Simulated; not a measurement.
**ScAl3: from a guess to a relaxed structure**

The task: take a trial cell of ScAl3 to zero force and stress.

Computed with an electronic-structure code (DFT PBE, scalar-relativistic, plane waves, PAW, unless a step's input says otherwise).

### 1 The system as given

It takes space group P-6m2 (No. 187, hexagonal). The conventional cell has a = 2.729 Å, b = 2.729 Å, c = 10.130 Å, α = 90.00°, β = 90.00°, γ = 120.00°. Sc (site symmetry -6m2) has 6 Sc at 2.73 Å and 6 Al at 2.98 Å as nearest neighbours. Al (site symmetry -6m2) is surrounded by 12 Al at 2.73 to 2.98 Å. Al (site symmetry 3m) is surrounded by 9 Al at 2.73 to 2.98 Å and 3 Sc at 2.98 Å.

Coordinates:

```cif
data_structure
_symmetry_space_group_name_H-M 'P-6m2'
_symmetry_Int_Tables_number 187
_cell_length_a 2.7286
_cell_length_b 2.7286
_cell_length_c 10.1301
_cell_angle_alpha 90.000
_cell_angle_beta 90.000
_cell_angle_gamma 120.000
_cell_volume 65.32
loop_
_atom_site_label
_atom_site_type_symbol
_atom_site_symmetry_multiplicity
_atom_site_Wyckoff_symbol
_atom_site_fract_x
_atom_site_fract_y
_atom_site_fract_z
_atom_site_occupancy
Sc1 Sc 1 a 0.00000 0.00000 0.00000 1
Al1 Al 1 b 0.00000 0.00000 0.50000 1
Al2 Al 2 h 0.33333 0.66667 0.25000 1
```

The start is an ordering of an alloy on its end members' structure types: elements ordered on the sites of the Zn type, Al/Sc on Zn (P-6m2, No. 187).

### 2 A first look at the guess

input.yaml reads:

```yaml
crystal:
  lattice:
    - [2.72856129, 0.0, 0.0]
    - [-1.36428064, 2.36300339, 0.0]
    - [0.0, 0.0, 10.13012921]
  atoms:
    - { symbol: Sc, position: [0.33333333, 0.66666667, 0.0] }
    - { symbol: Al, position: [0.33333333, 0.66666667, 0.5] }
    - { symbol: Al, position: [0.66666667, 0.33333333, 0.25] }
    - { symbol: Al, position: [0.66666667, 0.33333333, 0.75] }
basis:
  ecutwfc: 420
kpoints:
  mp_grid: { grid: [6, 6, 2] }
hamiltonian:
  xc: pbe
scf:
  occupations: { method: gaussian, width: 0.1 }
  lower_state_search: "off"
output:
  forces: true
  stress: true
  eigenvalues: true
```

The run is started by

```console
dft run input.yaml --threads 1 --pin off --max-ram 2560MiB --backend cpu --events-out ev --progress --plain --runs-dir out
```

The log of the run, shortened:

```text
Warning: RAYON_NUM_THREADS=1 ignored (pool sized by the plan → 1); use --threads N
[...]
Pseudopotentials: kind: paw
Pseudopotential: Sc, paw, valence charge 11, recommended cutoff 420 eV (normal), Sc.paw
Pseudopotential: Al, paw, valence charge 3, recommended cutoff 420 eV (normal), Al.paw
Functional definition: PBE
[...]
Crystal: 4 atoms, lattice volume = 65.315 Å³
Basis set: ecut = 420 eV, 1287 PW (Γ), exchange–correlation on 40×40×144 points (8 copies of the dense FFT grid, shifted against one another)
Bands: 14, of which v1, the nominal top of the filled ones, is band 10 counted from 1 (9 counted from 0)
Symmetry: 12 space group operations
Space group: P-6m2 (ITA 187), of the structure as read, at distance tolerance 4.0e-5 Å
k-points: 14 of 72 (time reversal used)
[...]
SCF iter   1: F=—  HF=-3747.867573 eV  |F-HF|=—  |Δ(HF+E_count)|=         —  Δρ=5.81e-3  dr2=4.71e-2  ethr=1.77e-3  ⟨swp⟩=6.2  Hψ=1190  notcnv=0
[...]
SCF iter   7: F=-3747.862600 eV  HF=-3747.862600 eV  |F-HF|=1.57e-9  |Δ(HF+E_count)|=   2.18e-7  Δρ=4.27e-6  dr2=6.16e-9  ethr=5.00e-10  ⟨swp⟩=2.9  Hψ=678  notcnv=0
[...]
SCF converged after 7 iterations
Free energy (F): -3747.862600 eV
[...]
E sigma→0 (E₀):  -3747.857035 eV
Entropy (-TS):   -0.011130 eV (-2.782 meV/atom)
Fermi energy:    9.710528 eV
[...]
--- Forces (eV/Å), atoms counted from 1 ---
  atom   1  Sc     0.00000000     0.00000000     0.00000000
  atom   2  Al    -0.00000000     0.00000000     0.00000000
  atom   3  Al     0.00000000     0.00000000     0.19128228
  atom   4  Al     0.00000000     0.00000000    -0.19128228
[...]
--- Stress (GPa, compression-positive) ---
       17.740807       0.000000       0.000000
        0.000000      17.740807       0.000000
        0.000000       0.000000      -0.422190
  P = ⅓ Tr σ = 11.6865 GPa (116.865 kbar)
--- Band table (eV; the first three rows and the last of 14) ---
  k-point 0: bands = ["-39.0714", "-17.7825", "-16.9190", "-16.9190", "-1.0976", "0.3307", "1.7749", "5.5960", "6.4197", "9.4197", "11.9890", "11.9890", "12.7869", "14.4289"]
[...]
```

Wall time 1 s (1 thread of AMD EPYC 7R43 (Zen 3), shared host); peak memory 0.36 GiB.

The probe gives pressure 11.7 GPa, largest force 0.19 eV/Å, gap on this mesh none (metal). A guess like this is first relaxed loosely on the coarse mesh.

### 3 Coarse relaxation

input.yaml, as its differences from that of step 2:

```diff
@@ -23 +23,6 @@
   eigenvalues: true
+relax:
+  adjacent_minimum: "off"
+  f_tol: 0.04
+  max_steps: 70
+  cell: { stress_tol: 0.4 }
```

The run is started by

```console
dft run input.yaml --threads 1 --pin off --max-ram 2560MiB --backend cpu --events-out ev --progress --plain --runs-dir out
```

The log of the run:

```text
Warning: RAYON_NUM_THREADS=1 ignored (pool sized by the plan → 1); use --threads N
Engine: dft, x86_64-unknown-linux-gnu
[... 4 set-up lines as earlier in the session ...]
  parameter kappa = 0.804
  parameter beta = 0.06672455060314922
  exchange = pbe_x(kappa = kappa, mu = beta*pi^2/3)
  correlation = pbe_c(beta = beta)
Crystal: 4 atoms, lattice volume = 65.315 Å³
Basis set: ecut = 420 eV, 1287 PW (Γ), exchange–correlation on 40×40×144 points (8 copies of the dense FFT grid, shifted against one another)
Bands: 14, of which v1, the nominal top of the filled ones, is band 10 counted from 1 (9 counted from 0)
[... 2 set-up lines as earlier in the session ...]
k-points: 14 of 72 (time reversal used)
Non-local potential: Sc, projectors of the file, l = 0: 3, l = 1: 2, l = 2: 3, l = 3: 1
Non-local potential: Al, projectors of the file, l = 0: 2, l = 1: 2, l = 2: 1
PAW form: soft (Blöchl's): semilocal exchange-correlation on the pseudo side does not see the compensation charge
PAW one-centre angular grid: Sc, 590 points (default); XC on 64 Gauss nodes
PAW one-centre angular grid: Al, 110 points (default); XC on 64 Gauss nodes
Initial density: superposition of atomic densities (neutral atoms: chi_scale 0, normalization atom), corrected by the library's trained network
Initial wavefunctions: pseudopotential atomic-orbital guess
Functional: x = pbe(κ = 0.804, μ = 0.2195149727645171), c = pbe(β = 0.06672455060314922)
SCF iter   1: F=—  HF=-3747.867573 eV  |F-HF|=—  |Δ(HF+E_count)|=         —  Δρ=5.81e-3  dr2=4.71e-2  ethr=1.77e-3  ⟨swp⟩=6.2  Hψ=1190  notcnv=0
preconditioner: auto → none  [insulator: Δε(μ)=0.184 eV  Ē_g=5.544 eV  σ=0.100 eV  W_gap=0.57  n_scr=6 (ndim 8)  ℏωp=15.9 eV  f_vac=0.000  D(μ)=1.98/eV (n_scr^D=6)  ε∞_Penn≈9.2]
SCF iter   2: F=—  HF=-3747.865582 eV  |F-HF|=—  |Δ(HF+E_count)|=   1.99e-3  Δρ=3.19e-3  dr2=3.94e-2  ethr=2.35e-4  ⟨swp⟩=1.1  Hψ=310  notcnv=0
SCF iter   3: F=—  HF=-3747.862985 eV  |F-HF|=—  |Δ(HF+E_count)|=   2.60e-3  Δρ=1.97e-3  dr2=7.31e-3  ethr=1.97e-4  ⟨swp⟩=1.7  Hψ=222  notcnv=0
SCF iter   4: F=—  HF=-3747.862621 eV  |F-HF|=—  |Δ(HF+E_count)|=   3.64e-4  Δρ=7.94e-4  dr2=5.20e-4  ethr=3.65e-5  ⟨swp⟩=1.1  Hψ=201  notcnv=0
SCF iter   5: F=—  HF=-3747.862582 eV  |F-HF|=—  |Δ(HF+E_count)|=   3.94e-5  Δρ=2.14e-4  dr2=1.60e-5  ethr=2.60e-6  ⟨swp⟩=1.8  Hψ=231  notcnv=0
SCF iter   6: F=—  HF=-3747.862600 eV  |F-HF|=—  |Δ(HF+E_count)|=   1.82e-5  Δρ=4.35e-5  dr2=9.88e-7  ethr=7.99e-8  ⟨swp⟩=1.0  Hψ=196  notcnv=0
SCF iter   7: F=-3747.862600 eV  HF=-3747.862600 eV  |F-HF|=1.61e-9  |Δ(HF+E_count)|=   2.18e-7  Δρ=4.26e-6  dr2=6.09e-9  ethr=5.00e-10  ⟨swp⟩=2.9  Hψ=676  notcnv=0
SCF 1 converged in 7 iterations: F = -3747.862600 eV  dr2 = 6.09e-9
relax step   1: F+E_penalty+E_count = -3747.86260012 eV  Δ(F+E_penalty+E_count) = +0.000e0 eV  max|allowed force component| = 1.913e-1 eV/Å  Δτ_max = 0.0000 Å  P = +11.686 GPa  Ω = 65.315 Å³  (7 SCF iters, dr2 threshold 1.00e-7 eV, accepted)
Crystal: 4 atoms, lattice volume = 71.380 Å³
Basis set: ecut = 420 eV, 1401 PW (Γ), exchange–correlation on 40×40×144 points (8 copies of the dense FFT grid, shifted against one another)
Initial density: handed on by an earlier stage of this run
Initial wavefunctions: those handed on with the density
SCF iter   1: F=—  HF=-3748.436465 eV  |F-HF|=—  |Δ(HF+E_count)|=         —  Δρ=1.34e-2  dr2=1.60e0  ethr=3.10e-3  ⟨swp⟩=6.1  Hψ=1094  notcnv=0
preconditioner: auto → none  [insulator: Δε(μ)=0.230 eV  Ē_g=5.414 eV  σ=0.100 eV  W_gap=0.64  n_scr=6 (ndim 8)  ℏωp=15.2 eV  f_vac=0.000  D(μ)=2.20/eV (n_scr^D=6)  ε∞_Penn≈8.9]
SCF iter   2: F=—  HF=-3748.468182 eV  |F-HF|=—  |Δ(HF+E_count)|=   3.17e-2  Δρ=1.10e-2  dr2=1.55e0  ethr=3.10e-3  ⟨swp⟩=2.0  Hψ=355  notcnv=0  defer=3
SCF iter   3: F=—  HF=-3748.353752 eV  |F-HF|=—  |Δ(HF+E_count)|=   1.14e-1  Δρ=4.65e-3  dr2=9.87e-2  ethr=3.10e-3  ⟨swp⟩=2.0  Hψ=253  notcnv=0  defer=3
SCF iter   4: F=—  HF=-3748.341294 eV  |F-HF|=—  |Δ(HF+E_count)|=   1.25e-2  Δρ=8.23e-4  dr2=2.37e-3  ethr=4.93e-4  ⟨swp⟩=1.9  Hψ=340  notcnv=0  defer=1
SCF iter   5: F=—  HF=-3748.341198 eV  |F-HF|=—  |Δ(HF+E_count)|=   9.61e-5  Δρ=2.30e-4  dr2=3.63e-5  ethr=1.18e-5  ⟨swp⟩=1.3  Hψ=210  notcnv=0  defer=1
SCF iter   6: F=—  HF=-3748.341185 eV  |F-HF|=—  |Δ(HF+E_count)|=   1.33e-5  Δρ=3.79e-5  dr2=1.18e-6  ethr=1.82e-7  ⟨swp⟩=1.9  Hψ=247  notcnv=0  defer=1
SCF iter   7: F=-3748.341185 eV  HF=-3748.341185 eV  |F-HF|=1.07e-8  |Δ(HF+E_count)|=   2.38e-8  Δρ=7.82e-6  dr2=3.75e-8  ethr=2.00e-9  ⟨swp⟩=5.3  Hψ=849  notcnv=0
the search or the solves at the SCF's close seem to have found levels that the self-consistency loop had missed (the run counts 1). By its estimate they hold under 1e-12 electrons; where the run keeps them, the occupations were computed again with them
SCF 2 converged in 7 iterations: F = -3748.341185 eV  dr2 = 3.75e-8
relax step   2: F+E_penalty+E_count = -3748.34118477 eV  Δ(F+E_penalty+E_count) = -4.786e-1 eV  max|allowed force component| = 1.891e-1 eV/Å  Δτ_max = 0.0393 Å  P = +2.480 GPa  Ω = 71.380 Å³  energy of the carried Pulay correction = -2.143e-3 eV  (7 SCF iters, dr2 threshold 4.00e-7 eV, accepted)
Crystal: 4 atoms, lattice volume = 72.875 Å³
Basis set: ecut = 420 eV, 1389 PW (Γ), exchange–correlation on 40×40×144 points (8 copies of the dense FFT grid, shifted against one another)
iter 1 solved again at ethr=1.49e-4 eV; its pass at ethr=3.10e-3 eV (dr2=2.97e-2 eV) is discarded
SCF iter   1: F=—  HF=-3748.646394 eV  |F-HF|=—  |Δ(HF+E_count)|=         —  Δρ=5.31e-3  dr2=3.01e-2  ethr=1.49e-4  ⟨swp⟩=1.0  Hψ=1449  notcnv=0
preconditioner: auto → none  [insulator: Δε(μ)=0.402 eV  Ē_g=5.239 eV  σ=0.100 eV  W_gap=0.76  n_scr=6 (ndim 8)  ℏωp=15.1 eV  f_vac=0.000  D(μ)=1.99/eV (n_scr^D=6)  ε∞_Penn≈9.3]
SCF iter   2: F=—  HF=-3748.641454 eV  |F-HF|=—  |Δ(HF+E_count)|=   4.94e-3  Δρ=2.30e-3  dr2=1.35e-2  ethr=1.49e-4  ⟨swp⟩=1.4  Hψ=209  notcnv=0
SCF iter   3: F=—  HF=-3748.641814 eV  |F-HF|=—  |Δ(HF+E_count)|=   3.60e-4  Δρ=1.50e-3  dr2=2.29e-2  ethr=6.76e-5  ⟨swp⟩=2.0  Hψ=250  notcnv=0
SCF iter   4: F=—  HF=-3748.639892 eV  |F-HF|=—  |Δ(HF+E_count)|=   1.92e-3  Δρ=2.28e-4  dr2=1.10e-4  ethr=6.76e-5  ⟨swp⟩=1.8  Hψ=226  notcnv=0
SCF iter   5: F=—  HF=-3748.639927 eV  |F-HF|=—  |Δ(HF+E_count)|=   3.44e-5  Δρ=8.75e-5  dr2=5.25e-6  ethr=5.52e-7  ⟨swp⟩=2.0  Hψ=241  notcnv=0
SCF iter   6: F=-3748.639927 eV  HF=-3748.639927 eV  |F-HF|=1.36e-7  |Δ(HF+E_count)|=   2.74e-7  Δρ=1.57e-5  dr2=2.87e-7  ethr=2.00e-9  ⟨swp⟩=3.1  Hψ=751  notcnv=0
SCF 3 converged in 6 iterations: F = -3748.639927 eV  dr2 = 2.87e-7
relax step   3: F+E_penalty+E_count = -3748.63992680 eV  Δ(F+E_penalty+E_count) = -2.987e-1 eV  max|allowed force component| = 4.950e-2 eV/Å  Δτ_max = 0.0510 Å  P = +0.558 GPa  Ω = 72.875 Å³  energy of the carried Pulay correction = -2.642e-3 eV  (6 SCF iters, dr2 threshold 4.00e-7 eV, accepted)
Crystal: 4 atoms, lattice volume = 73.147 Å³
Basis set: ecut = 420 eV, 1399 PW (Γ), exchange–correlation on 40×40×144 points (8 copies of the dense FFT grid, shifted against one another)
iter 1 solved again at ethr=6.42e-5 eV; its pass at ethr=3.10e-3 eV (dr2=1.28e-2 eV) is discarded
SCF iter   1: F=—  HF=-3748.654036 eV  |F-HF|=—  |Δ(HF+E_count)|=         —  Δρ=2.64e-3  dr2=1.30e-2  ethr=6.42e-5  ⟨swp⟩=1.1  Hψ=1381  notcnv=0
preconditioner: auto → none  [insulator: Δε(μ)=0.337 eV  Ē_g=5.203 eV  σ=0.100 eV  W_gap=0.61  n_scr=6 (ndim 8)  ℏωp=15.0 eV  f_vac=0.000  D(μ)=1.97/eV (n_scr^D=6)  ε∞_Penn≈9.4]
SCF iter   2: F=—  HF=-3748.653145 eV  |F-HF|=—  |Δ(HF+E_count)|=   8.91e-4  Δρ=1.45e-3  dr2=1.72e-2  ethr=6.42e-5  ⟨swp⟩=2.0  Hψ=249  notcnv=0
SCF iter   3: F=—  HF=-3748.651725 eV  |F-HF|=—  |Δ(HF+E_count)|=   1.42e-3  Δρ=7.88e-4  dr2=2.21e-3  ethr=6.42e-5  ⟨swp⟩=2.0  Hψ=239  notcnv=0
SCF iter   4: F=—  HF=-3748.651494 eV  |F-HF|=—  |Δ(HF+E_count)|=   2.31e-4  Δρ=2.54e-4  dr2=1.88e-4  ethr=1.11e-5  ⟨swp⟩=1.1  Hψ=198  notcnv=0
SCF iter   5: F=—  HF=-3748.651488 eV  |F-HF|=—  |Δ(HF+E_count)|=   6.26e-6  Δρ=6.01e-5  dr2=2.38e-6  ethr=9.40e-7  ⟨swp⟩=1.7  Hψ=227  notcnv=0
SCF iter   6: F=-3748.651488 eV  HF=-3748.651488 eV  |F-HF|=3.21e-8  |Δ(HF+E_count)|=   3.38e-7  Δρ=1.33e-5  dr2=5.01e-8  ethr=2.00e-9  ⟨swp⟩=5.2  Hψ=883  notcnv=0
SCF 4 converged in 6 iterations: F = -3748.651488 eV  dr2 = 5.01e-8
relax step   4: F+E_penalty+E_count = -3748.65148812 eV  Δ(F+E_penalty+E_count) = -1.156e-2 eV  max|allowed force component| = 1.421e-1 eV/Å  Δτ_max = 0.0196 Å  P = +0.778 GPa  Ω = 73.147 Å³  energy of the carried Pulay correction = -2.732e-3 eV  (6 SCF iters, dr2 threshold 4.00e-7 eV, accepted)
Crystal: 4 atoms, lattice volume = 73.767 Å³
Basis set: ecut = 420 eV, 1387 PW (Γ), exchange–correlation on 40×40×144 points (8 copies of the dense FFT grid, shifted against one another)
iter 1 solved again at ethr=2.20e-5 eV; its pass at ethr=3.10e-3 eV (dr2=4.40e-3 eV) is discarded
SCF iter   1: F=—  HF=-3748.662314 eV  |F-HF|=—  |Δ(HF+E_count)|=         —  Δρ=9.91e-4  dr2=4.32e-3  ethr=2.20e-5  ⟨swp⟩=1.4  Hψ=1269  notcnv=0
preconditioner: auto → none  [insulator: Δε(μ)=0.331 eV  Ē_g=5.192 eV  σ=0.100 eV  W_gap=0.54  n_scr=6 (ndim 8)  ℏωp=15.0 eV  f_vac=0.000  D(μ)=1.97/eV (n_scr^D=6)  ε∞_Penn≈9.3]
SCF iter   2: F=—  HF=-3748.662344 eV  |F-HF|=—  |Δ(HF+E_count)|=   3.01e-5  Δρ=7.20e-4  dr2=5.55e-3  ethr=2.16e-5  ⟨swp⟩=2.0  Hψ=238  notcnv=0
SCF iter   3: F=—  HF=-3748.661873 eV  |F-HF|=—  |Δ(HF+E_count)|=   4.71e-4  Δρ=3.36e-4  dr2=2.02e-4  ethr=2.16e-5  ⟨swp⟩=1.8  Hψ=223  notcnv=0
SCF iter   4: F=—  HF=-3748.661882 eV  |F-HF|=—  |Δ(HF+E_count)|=   8.34e-6  Δρ=5.57e-5  dr2=2.32e-6  ethr=1.01e-6  ⟨swp⟩=1.7  Hψ=220  notcnv=0
iter 5 did not close the SCF: its close was put off for the readings that it lacked (scf_convergence_deferred on its scf_iter line)
SCF iter   5: F=-3748.661881 eV  HF=-3748.661881 eV  |F-HF|=4.55e-8  |Δ(HF+E_count)|=   5.74e-7  Δρ=1.78e-5  dr2=1.65e-7  ethr=1.16e-8  ⟨swp⟩=2.1  Hψ=262  notcnv=0
SCF iter   6: F=-3748.661881 eV  HF=-3748.661881 eV  |F-HF|=1.89e-10  |Δ(HF+E_count)|=   2.07e-8  Δρ=2.66e-6  dr2=3.78e-9  ethr=8.24e-10  ⟨swp⟩=2.1  Hψ=649  notcnv=0
SCF 5 converged in 6 iterations: F = -3748.661881 eV  dr2 = 3.78e-9
relax step   5: F+E_penalty+E_count = -3748.66188114 eV  Δ(F+E_penalty+E_count) = -1.039e-2 eV  max|allowed force component| = 1.870e-2 eV/Å  Δτ_max = 0.0168 Å  P = +0.003 GPa  Ω = 73.767 Å³  energy of the carried Pulay correction = -2.935e-3 eV  (6 SCF iters, dr2 threshold 4.00e-7 eV, accepted)
Basis set: ecut = 420 eV, 1387 PW (Γ), exchange–correlation on 48×48×128 points (8 copies of the dense FFT grid, shifted against one another)
Initial wavefunctions: pseudopotential atomic-orbital guess (no wavefunctions were taken with the density)
iter 1 solved again at ethr=2.91e-7 eV; its pass at ethr=3.10e-3 eV (dr2=5.83e-5 eV) is discarded
SCF iter   1: F=—  HF=-3748.672928 eV  |F-HF|=—  |Δ(HF+E_count)|=         —  Δρ=2.33e-4  dr2=8.41e-6  ethr=2.91e-7  ⟨swp⟩=2.3  Hψ=1642  notcnv=0
preconditioner: auto → none  [insulator: Δε(μ)=0.329 eV  Ē_g=5.185 eV  σ=0.100 eV  W_gap=0.55  n_scr=6 (ndim 8)  ℏωp=15.0 eV  f_vac=0.000  D(μ)=1.98/eV (n_scr^D=6)  ε∞_Penn≈9.3]
SCF iter   2: F=—  HF=-3748.672951 eV  |F-HF|=—  |Δ(HF+E_count)|=   2.27e-5  Δρ=1.18e-4  dr2=4.07e-6  ethr=4.21e-8  ⟨swp⟩=2.1  Hψ=251  notcnv=0
SCF iter   3: F=—  HF=-3748.672957 eV  |F-HF|=—  |Δ(HF+E_count)|=   6.58e-6  Δρ=5.56e-5  dr2=7.00e-6  ethr=2.03e-8  ⟨swp⟩=2.1  Hψ=261  notcnv=0
SCF iter   4: F=—  HF=-3748.672959 eV  |F-HF|=—  |Δ(HF+E_count)|=   1.56e-6  Δρ=1.53e-5  dr2=3.41e-7  ethr=2.03e-8  ⟨swp⟩=2.0  Hψ=237  notcnv=0
SCF iter   5: F=—  HF=-3748.672960 eV  |F-HF|=—  |Δ(HF+E_count)|=   1.30e-6  Δρ=3.62e-6  dr2=1.05e-8  ethr=1.71e-9  ⟨swp⟩=1.6  Hψ=229  notcnv=0
SCF iter   6: F=-3748.672960 eV  HF=-3748.672960 eV  |F-HF|=4.82e-11  |Δ(HF+E_count)|=   6.15e-9  Δρ=4.43e-7  dr2=9.25e-11  ethr=1.28e-11  ⟨swp⟩=4.1  Hψ=622  notcnv=0
SCF 6 converged in 6 iterations: F = -3748.672960 eV  dr2 = 9.25e-11
relax step   6: F+E_penalty+E_count = -3748.67296013 eV  Δ(F+E_penalty+E_count) = -1.108e-2 eV  max|allowed force component| = 1.903e-2 eV/Å  Δτ_max = 0.0000 Å  P = +0.150 GPa  Ω = 73.767 Å³  stress off target by 1.50e-1 GPa  SCF on the basis re-selected at this cell (its energy is not comparable with the rows above)  (6 SCF iters)
basis re-selected at this cell: Δ(F+E_penalty+E_count) = -1.108e-2 eV, ΔP = +0.147 GPa vs the last step (what re-selecting the basis moved, of the pressure what is left beyond the Pulay correction that the steps carried, after the strain that the cell walked since its last selection, with what the two solves' SCF thresholds leave and, on support functions, any second-order correction that the steps lacked; it is no measure of the basis error at this ecutwfc). The dense FFT grid was sized anew with the basis: this SCF ran on 24×24×64 points, the steps before it on 20×20×72, so part of this shift can come from that change (see relax.cell in the input reference). This SCF's stress stands 1.50e-1 GPa from its target on what of the cell is left free (relax.cell.stress_tol is 4.00e-1 GPa) and its largest allowed force component is 1.90e-2 eV/Å (relax.f_tol is 4.00e-2 eV/Å): within both
SCF converged after 6 iterations
Free energy (F): -3748.672960 eV
Harris-Foulkes:  -3748.672960 eV  (|F-HF|=4.82e-11)
Internal energy: -3748.663072 eV  (E = F + TS)
E sigma→0 (E₀):  -3748.668016 eV
Entropy (-TS):   -0.009888 eV (-2.472 meV/atom)
Fermi energy:    8.639315 eV
--- Per-component energies (eV) ---
  E_band       = -138.381011
  E_kinetic    = 328.841390
  E_local      = -1486.021599  (includes V_loc(G=0)·N_el)
  E_nonlocal   = 115.183741
  E_hartree    = 623.448724
  E_xc         = -223.169538
  E_vxc        = -215.581644  (∫ρ·V_xc dr)
  E_paw        = -2357.853674  (= ΣΔE_a)
  E_vpaw       = -127.700441  (= ΣTr[D̂ρ^β])
  E_aug_tail   = 0.000005  (compensation charges beyond the density's cutoff)
  E_ewald      = -749.092121
  E_smearing   = -0.009888  (= −TS)
  E_closure    = -0.000000  (closes the sum)
  Σ components = -3748.672960   (vs F -3748.672960, Δ=0.00e0)
--- Forces (eV/Å), atoms counted from 1 ---
  atom   1  Sc     0.00000000     0.00000000     0.00000000
  atom   2  Al     0.00000000    -0.00000000     0.00000000
  atom   3  Al    -0.00000000     0.00000000    -0.01902591
  atom   4  Al    -0.00000000     0.00000000     0.01902591
  max |Σ_I F_I| component: 5.55e-17 eV/Å
--- Stress (GPa, compression-positive) ---
        0.149967       0.000000       0.000000
       -0.000000       0.149967       0.000000
        0.000000       0.000000       0.150267
  P = ⅓ Tr σ = 0.1501 GPa (1.501 kbar)
--- Band table (eV; the first three rows and the last of 14) ---
  k-point 0: bands = ["-40.6253", "-19.3588", "-18.9127", "-18.9127", "-1.7934", "-0.0394", "1.6511", "5.5016", "6.0802", "9.7439", "10.4225", "10.4225", "12.0229", "12.0229"]
  k-point 1: bands = ["-40.6253", "-19.3588", "-18.9127", "-18.9127", "-1.7244", "-0.3593", "2.5312", "3.8158", "7.5580", "9.5911", "10.4225", "10.4225", "12.0226", "12.0226"]
  k-point 2: bands = ["-40.5987", "-19.3302", "-19.0834", "-18.9506", "-1.1887", "0.5345", "2.2822", "5.8868", "6.7714", "9.7203", "10.1501", "10.9885", "11.1213", "11.7730"]
  k-point 13: bands = ["-40.5041", "-19.3751", "-19.3711", "-19.2293", "4.9823", "5.2511", "5.6033", "6.1762", "6.5058", "6.8101", "7.3567", "8.0379", "8.9319", "9.5005"]
--- Relaxed structure (5 steps of the walk, 5 accepted, 1 SCFs on fresh bases) ---
  F+E_penalty+E_count = -3748.67296013 eV   max|allowed force component| = 1.903e-2 eV/Å   (the final SCF, on the basis selected at the relaxed cell)
  cell:  # Å, volume = 73.7674 Å³
    - [3.0079107954854645, -3.18229631358914e-9, 0.0]
    - [-1.503955394986783, 2.6049271627990196, 0.0]
    - [0.0, 0.0, 9.414650145353976]
  atoms:
    - { symbol: Sc, position: [0.33333333333333337, 0.6666666666666666, -4.2810990857460326e-19] }
    - { symbol: Al, position: [0.33333333333333337, 0.6666666666666666, 0.5] }
    - { symbol: Al, position: [0.6666666666666667, 0.3333333333333333, 0.2591829179131997] }
    - { symbol: Al, position: [0.6666666666666667, 0.3333333333333333, 0.7408170820868003] }
```

Run time: 6.7 s. Hardware: 1 thread of AMD EPYC 7R43 (Zen 3), shared host; peak memory 0.4 GiB.

Step by step:

| step | E - E(step 1) (eV/cell) | largest force component (eV/Å) | pressure (GPa) | volume (Å³) |
| --- | --- | --- | --- | --- |
| 1 | 0.0000 | 0.1913 | 11.69 | 65.31 |
| 2 | -0.4786 | 0.1891 | 2.48 | 71.38 |
| 3 | -0.7773 | 0.0495 | 0.56 | 72.87 |
| 4 | -0.7889 | 0.1421 | 0.78 | 73.15 |
| 5 | -0.7993 | 0.0187 | 0.00 | 73.77 |
| 6 | -0.8104 | 0.0190 | 0.15 | 73.77 |

Step 1 is the start. Step 6 repeats the geometry before it on a plane-wave basis chosen anew for that cell, so its energy need not be comparable with the rows above.

|  | before | after | change |
| --- | --- | --- | --- |
| a (Å) | 2.729 | 3.008 | +10.2 % |
| b (Å) | 2.729 | 3.008 | +10.2 % |
| c (Å) | 10.130 | 9.415 | -7.1 % |
| volume (Å³/atom) | 16.33 | 18.44 | +12.9 % |
| shortest distance (Å) | 2.729 | 2.856 | +4.7 % |
| space group (0.01 Å) | P-6m2 | P-6m2 | same |

The run keeps the 12 symmetry operations of the start, so it could not have lowered the symmetry.

(Continued in part 2 of 2.)
